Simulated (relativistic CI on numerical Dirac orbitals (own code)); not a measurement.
# Sr²³⁺: one ion under different settings

Aim: see what numerical and physical settings do to the SCF, the total energy and the lowest levels of Sr²³⁺.

The numbers are computed with relativistic CI on numerical Dirac orbitals (own code) version 3 (Dirac-Coulomb-Breit CI, KLI orbitals optimised for each configuration, model QED (radiative potential, 1s self-energy scaled to tabulated hydrogen-like ionisation energies), numerical settings as typed), except any that are marked as measured or tabulated.

### 1 Starting point

- ion: Sr²³⁺ (Sr XXIV)
- nuclear charge: 38
- electrons: 15
- isotope: A = 88

### 2 The usual input

The run's settings:

```ini
atom Sr  Z=38  charge=23  electrons=15
nucleus A=88  rms_radius_fm=4.2240
hamiltonian dirac-coulomb  breit=on  qed=on  c_scale=1
orbitals kli  potential=per-configuration
slater_scale 1
correlation none
mixing on
grid step=0.0125 r_max=4.7
scf mixing=0.4 start=green max_iterations=150 tolerance=2e-08 node_fill=0.05
configurations
  [Ne] 3s2 3p3
  [Ne] 3s 3p4
end
```

Command:

```
python run_levels.py task.json out
```

One command runs all members of the session, one after another, from task.json.

Main fields of the result record, rounded:

```text
{
  "status": "converged",
  "levels [i, E_cm, J2, conf, term, w_term, w_jj]": [
    [0, 0, 3, "3s2 3p3", "4S*", 0.6465, 0.8149],
    [1, 99387.167, 3, "3s2 3p3", "2D*", 0.6282, 0.8403],
    [2, 135236.69, 5, "3s2 3p3", "2D*", 1, 1],
    [3, 192720.72, 1, "3s2 3p3", "2P*", 1, 1],
    [4, 279187.9, 3, "3s2 3p3", "2P*", 0.6555, 0.9557],
    [5, 602741.71, 5, "3s 3p4", "4P", 0.9331, 0.8799],
    [6, 675792.76, 3, "3s 3p4", "4P", 0.9278, 0.682],
    [7, 685759.92, 1, "3s 3p4", "4P", 0.8361, 0.5933],
    [8, 805641, 3, "3s 3p4", "2D", 0.8367, 0.5457],
    [9, 831809.97, 5, "3s 3p4", "2D", 0.9331, 0.8799],
    [10, 902163.45, 1, "3s 3p4", "2S", 0.6049, 0.4063],
    [11, 955690.75, 3, "3s 3p4", "2P", 0.8787, 0.7723],
    [12, 1057008.1, 1, "3s 3p4", "2P", 0.7334, 0.6495]
  ],
  "total_energy [Ha]": -2838.6560994,
  "n_levels_all": 13,
  "overlap": 2.52397e-12,
  "scf_iterations": [9, 9],
  "orbital_energies [Ha]": {"1s": -624.088, "2s": -117.055, "2p1/2": -110.285, "2p3/2": -107.715, "3s": -43.0807, "3p1/2": -40.7202, "3p3/2": -40.1476},
  "configurations [conf, odd, states, E_av_Ha, breit_Ha, qed_Ha]": [
    ["3s2 3p3", 1, 20, -2840.805729, 1.609, 1.158],
    ["3s 3p4", 0, 30, -2837.823287, 1.614, 1.145]
  ],
  "scf_steps of the first configuration [iteration, E_Ha, residual, outer_eigenvalue_Ha]": [
    [1, -2817.683554, 3.62, -55.3],
    [2, -2833.280501, 2.07, -48.27],
    [3, -2840.800731, 0.0557, -40.22],
    [4, -2840.802668, 0.0336, -40.28],
    [5, -2840.805746, 0.000638, -40.15],
    [6, -2840.80573, 2.5e-05, -40.15],
    [7, -2840.805729, 5.02e-06, -40.15],
    [8, -2840.805729, 3.25e-08, -40.15],
    [9, -2840.805729, 1.49e-08, -40.15]
  ]
}
```

Run time: 0.051 s. Hardware: 1 thread, shared host.

### 3 Slater scale 1.2

The settings differ from step 2 so:

```diff
@@ -4,3 +4,3 @@
 orbitals kli  potential=per-configuration
-slater_scale 1
+slater_scale 1.2
 correlation none
```

Results of the run:

```text
{
  "status": "converged",
  "levels [i, E_cm, J2, conf, term, w_term]": [
    [0, 0, 3, "3s2 3p3", "4S*", 0.7278],
    [1, 105936.41, 3, "3s2 3p3", "2D*", 0.6736],
    [2, 144545.05, 5, "3s2 3p3", "2D*", 1],
    [3, 213397.9, 1, "3s2 3p3", "2P*", 1],
    [4, 294840.43, 3, "3s2 3p3", "2P*", 0.6802],
    [5, 588045.75, 5, "3s 3p4", "4P", 0.9476],
    [6, 661574.18, 3, "3s 3p4", "4P", 0.9556],
    [7, 675964.6, 1, "3s 3p4", "4P", 0.8818],
    "... 5 more rows left out ..."
  ],
  "total_energy [Ha]": -2838.6984762,
  "n_levels_all": 13,
  "overlap": 2.52397e-12,
  "scf_iterations": [9, 9],
  "orbital_energies [Ha]": {"1s": -624.088, "2s": -117.055, "2p1/2": -110.285, "2p3/2": -107.715, "3s": -43.0807, "3p1/2": -40.7202, "3p3/2": -40.1476},
  "configurations [conf, odd, states, E_av_Ha, breit_Ha, qed_Ha]": [
    ["3s2 3p3", 1, 20, -2840.805729, 1.609, 1.158],
    ["3s 3p4", 0, 30, -2837.823287, 1.614, 1.145]
  ],
  "scf_steps of the first configuration [iteration, E_Ha, residual, outer_eigenvalue_Ha]": [
    [1, -2817.683554, 3.62, -55.3],
    [2, -2833.280501, 2.07, -48.27],
    [3, -2840.800731, 0.0557, -40.22],
    [4, -2840.802668, 0.0336, -40.28],
    [5, -2840.805746, 0.000638, -40.15],
    [6, -2840.80573, 2.5e-05, -40.15],
    [7, -2840.805729, 5.02e-06, -40.15],
    [8, -2840.805729, 3.25e-08, -40.15],
    [9, -2840.805729, 1.49e-08, -40.15]
  ]
}
```

Run time: 0.051 s. Hardware: 1 thread, shared host.

### 4 Tolerance 0.0001, potential mixing 0.9

The run's settings:

```ini
atom Sr  Z=38  charge=23  electrons=15
nucleus A=88  rms_radius_fm=4.2240
hamiltonian dirac-coulomb  breit=on  qed=on  c_scale=1
orbitals kli  potential=per-configuration
slater_scale 1
correlation none
mixing on
grid step=0.0125 r_max=4.7
scf mixing=0.9 start=green max_iterations=150 tolerance=0.0001 node_fill=0.05
configurations
  [Ne] 3s2 3p3
  [Ne] 3s 3p4
end
```

Results of the run:

```text
{
  "status": "converged",
  "levels [i, E_cm, J2, conf, term, w_term]": [
    [0, 0, 3, "3s2 3p3", "4S*", 0.6465],
    [1, 99387.193, 3, "3s2 3p3", "2D*", 0.6282],
    [2, 135236.67, 5, "3s2 3p3", "2D*", 1],
    [3, 192720.28, 1, "3s2 3p3", "2P*", 1],
    [4, 279187.94, 3, "3s2 3p3", "2P*", 0.6555],
    [5, 602743.16, 5, "3s 3p4", "4P", 0.9331],
    [6, 675794.21, 3, "3s 3p4", "4P", 0.9278],
    [7, 685761.37, 1, "3s 3p4", "4P", 0.8361],
    "... 5 more rows left out ..."
  ],
  "total_energy [Ha]": -2838.6561053,
  "n_levels_all": 13,
  "overlap": 2.53096e-12,
  "scf_iterations": [4, 5],
  "orbital_energies [Ha]": {"1s": -624.087, "2s": -117.054, "2p1/2": -110.284, "2p3/2": -107.714, "3s": -43.0805, "3p1/2": -40.72, "3p3/2": -40.1474},
  "configurations [conf, odd, states, E_av_Ha, breit_Ha, qed_Ha]": [
    ["3s2 3p3", 1, 20, -2840.805732, 1.609, 1.158],
    ["3s 3p4", 0, 30, -2837.823287, 1.614, 1.145]
  ],
  "scf_steps of the first configuration [iteration, E_Ha, residual, outer_eigenvalue_Ha]": [
    [1, -2817.683554, 3.62, -55.3],
    [2, -2840.801203, 0.0607, -40.52],
    [3, -2840.805708, 0.00537, -40.19],
    [4, -2840.805732, 9.59e-05, -40.15]
  ]
}
```

Run time: 0.044 s. Hardware: 1 thread, shared host.

### 5 Slater scale 0.5, end of the grid 7.05, potential mixing 0.2

The run's settings:

```ini
atom Sr  Z=38  charge=23  electrons=15
nucleus A=88  rms_radius_fm=4.2240
hamiltonian dirac-coulomb  breit=on  qed=on  c_scale=1
orbitals kli  potential=per-configuration
slater_scale 0.5
correlation none
mixing on
grid step=0.0125 r_max=7.05
scf mixing=0.2 start=green max_iterations=150 tolerance=2e-08 node_fill=0.05
configurations
  [Ne] 3s2 3p3
  [Ne] 3s 3p4
end
```

Results of the run:

```text
{
  "status": "converged",
  "levels [i, E_cm, J2, conf, term, w_term]": [
    [0, 0, 3, "3s2 3p3", "4S*", 0.4041],
    [1, 99855.211, 3, "3s2 3p3", "2D*", 0.5027],
    [2, 121625.61, 5, "3s2 3p3", "2D*", 1],
    [3, 150687.55, 1, "3s2 3p3", "2P*", 1],
    [4, 252194.84, 3, "3s2 3p3", "2P*", 0.586],
    [5, 646156.5, 5, "3s 3p4", "4P", 0.8611],
    [6, 704159.06, 1, "3s 3p4", "4P", 0.5892],
    [7, 708005.68, 3, "3s 3p4", "4P", 0.6212],
    "... 5 more rows left out ..."
  ],
  "total_energy [Ha]": -2838.5941709,
  "n_levels_all": 13,
  "overlap": 2.52216e-12,
  "scf_iterations": [11, 10],
  "orbital_energies [Ha]": {"1s": -624.088, "2s": -117.055, "2p1/2": -110.285, "2p3/2": -107.715, "3s": -43.0807, "3p1/2": -40.7202, "3p3/2": -40.1476},
  "configurations [conf, odd, states, E_av_Ha, breit_Ha, qed_Ha]": [
    ["3s2 3p3", 1, 20, -2840.805729, 1.609, 1.158],
    ["3s 3p4", 0, 30, -2837.823287, 1.614, 1.145]
  ],
  "scf_steps of the first configuration [iteration, E_Ha, residual, outer_eigenvalue_Ha]": [
    [1, -2817.683554, 3.62, -55.3],
    [2, -2826.427332, 2.86, -51.69],
    [3, -2840.793585, 0.0798, -40.24],
    [4, -2840.791603, 0.0844, -40.53],
    [5, -2840.805759, 0.00125, -40.14],
    [6, -2840.805739, 0.000523, -40.15],
    [7, -2840.805729, 1.38e-05, -40.15],
    [8, -2840.805729, 9e-06, -40.15],
    [9, -2840.805729, 6.88e-08, -40.15],
    [10, -2840.805729, 5.02e-08, -40.15],
    [11, -2840.805729, 6.5e-11, -40.15]
  ]
}
```

Wall time 0.053 s (1 thread, shared host).

### 6 QED terms off

The run's settings:

```ini
atom Sr  Z=38  charge=23  electrons=15
nucleus A=88  rms_radius_fm=4.2240
hamiltonian dirac-coulomb  breit=on  qed=off  c_scale=1
orbitals kli  potential=per-configuration
slater_scale 1
correlation none
mixing on
grid step=0.0125 r_max=4.7
scf mixing=0.4 start=green max_iterations=150 tolerance=2e-08 node_fill=0.05
configurations
  [Ne] 3s2 3p3
  [Ne] 3s 3p4
end
```

Results of the run:

```text
{
  "status": "converged",
  "levels [i, E_cm, J2, conf, term, w_term]": [
    [0, 0, 3, "3s2 3p3", "4S*", 0.6474],
    [1, 99230.369, 3, "3s2 3p3", "2D*", 0.6287],
    [2, 135040.66, 5, "3s2 3p3", "2D*", 1],
    [3, 192524.68, 1, "3s2 3p3", "2P*", 1],
    [4, 278756.59, 3, "3s2 3p3", "2P*", 0.6558],
    [5, 605562.5, 5, "3s 3p4", "4P", 0.9333],
    [6, 678471.21, 3, "3s 3p4", "4P", 0.9282],
    [7, 688469.55, 1, "3s 3p4", "4P", 0.8366],
    "... 5 more rows left out ..."
  ],
  "total_energy [Ha]": -2839.8130077,
  "n_levels_all": 13,
  "overlap": 2.52397e-12,
  "scf_iterations": [9, 9],
  "orbital_energies [Ha]": {"1s": -624.088, "2s": -117.055, "2p1/2": -110.285, "2p3/2": -107.715, "3s": -43.0807, "3p1/2": -40.7202, "3p3/2": -40.1476},
  "configurations [conf, odd, states, E_av_Ha, breit_Ha, qed_Ha]": [
    ["3s2 3p3", 1, 20, -2840.805729, 1.609, 0],
    ["3s 3p4", 0, 30, -2837.823287, 1.614, 0]
  ],
  "scf_steps of the first configuration [iteration, E_Ha, residual, outer_eigenvalue_Ha]": [
    [1, -2817.683554, 3.62, -55.3],
    [2, -2833.280501, 2.07, -48.27],
    [3, -2840.800731, 0.0557, -40.22],
    [4, -2840.802668, 0.0336, -40.28],
    [5, -2840.805746, 0.000638, -40.15],
    [6, -2840.80573, 2.5e-05, -40.15],
    [7, -2840.805729, 5.02e-06, -40.15],
    [8, -2840.805729, 3.25e-08, -40.15],
    [9, -2840.805729, 1.49e-08, -40.15]
  ]
}
```

Run time: 0.031 s. Hardware: 1 thread, shared host.

### 7 Tolerance 0.3

The run's settings:

```ini
atom Sr  Z=38  charge=23  electrons=15
nucleus A=88  rms_radius_fm=4.2240
hamiltonian dirac-coulomb  breit=on  qed=on  c_scale=1
orbitals kli  potential=per-configuration
slater_scale 1
correlation none
mixing on
grid step=0.0125 r_max=4.7
scf mixing=0.4 start=green max_iterations=94 tolerance=0.3 node_fill=0.05
configurations
  [Ne] 3s2 3p3
  [Ne] 3s 3p4
end
```

Results of the run:

```text
{
  "status": "converged",
  "levels [i, E_cm, J2, conf, term, w_term]": [
    [0, 0, 3, "3s2 3p3", "4S*", 0.6453],
    [1, 99441.232, 3, "3s2 3p3", "2D*", 0.6276],
    [2, 135288.64, 5, "3s2 3p3", "2D*", 1],
    [3, 192689.49, 1, "3s2 3p3", "2P*", 1],
    [4, 279324.88, 3, "3s2 3p3", "2P*", 0.6552],
    [5, 603046.92, 5, "3s 3p4", "4P", 0.9329],
    [6, 676170.36, 3, "3s 3p4", "4P", 0.9273],
    [7, 686085.68, 1, "3s 3p4", "4P", 0.8354],
    "... 5 more rows left out ..."
  ],
  "total_energy [Ha]": -2838.658655,
  "n_levels_all": 13,
  "overlap": 4.86605e-12,
  "scf_iterations": [3, 3],
  "orbital_energies [Ha]": {"1s": -622.819, "2s": -116.652, "2p1/2": -109.774, "2p3/2": -107.224, "3s": -43.1669, "3p1/2": -40.7913, "3p3/2": -40.2212},
  "configurations [conf, odd, states, E_av_Ha, breit_Ha, qed_Ha]": [
    ["3s2 3p3", 1, 20, -2840.800731, 1.603, 1.157],
    ["3s 3p4", 0, 30, -2837.817386, 1.608, 1.144]
  ],
  "scf_steps of the first configuration [iteration, E_Ha, residual, outer_eigenvalue_Ha]": [
    [1, -2817.683554, 3.62, -55.3],
    [2, -2833.280501, 2.07, -48.27],
    [3, -2840.800731, 0.0557, -40.22]
  ]
}
```

Wall time 0.041 s (1 thread, shared host).

This setting is unsound; the numbers are not properties of the ion.

### 8 Comparison

| setting | total energy less usual (Ha) | largest shift of a level among the lowest eight of both runs, same label and place (cm⁻¹) | SCF iterations | time | lowest level | kind of change |
| --- | --- | --- | --- | --- | --- | --- |
| usual | 0 | 0 | 18 | 0.051 s | 3p3 4S°3/2 | - |
| Slater scale 1.2 | -0.0424 | 20700 | 18 | 0.051 s | 3p3 4S°3/2 | model term |
| tolerance 0.0001, potential mixing 0.9 | -5.89e-06 | 1.46 | 9 | 0.044 s | 3p3 4S°3/2 | numerical |
| Slater scale 0.5, end of the grid 7.05, potential mixing 0.2 | 0.0619 | 43400 | 21 | 0.053 s | 3p3 [3p3/2] J=3/2° | model term |
| QED terms off | -1.16 | 2820 | 18 | 0.031 s | 3p3 4S°3/2 | model term |
| tolerance 0.3 | -0.00256 | 378 | 6 | 0.041 s | 3p3 4S°3/2 | unsound |

### 9 Results

```
                    quantity          value
lowest level, usual settings     3p3 4S°3/2
                total energy  -2838.6561 Ha
            first excitation     99387 cm⁻¹
```

In words: Among the runs whose levels can be followed, they move most under «Slater scale 0.5, end of the grid 7.05, potential mixing 0.2» (model term), by up to 43400 cm⁻¹. Only the listed configurations are in the model.
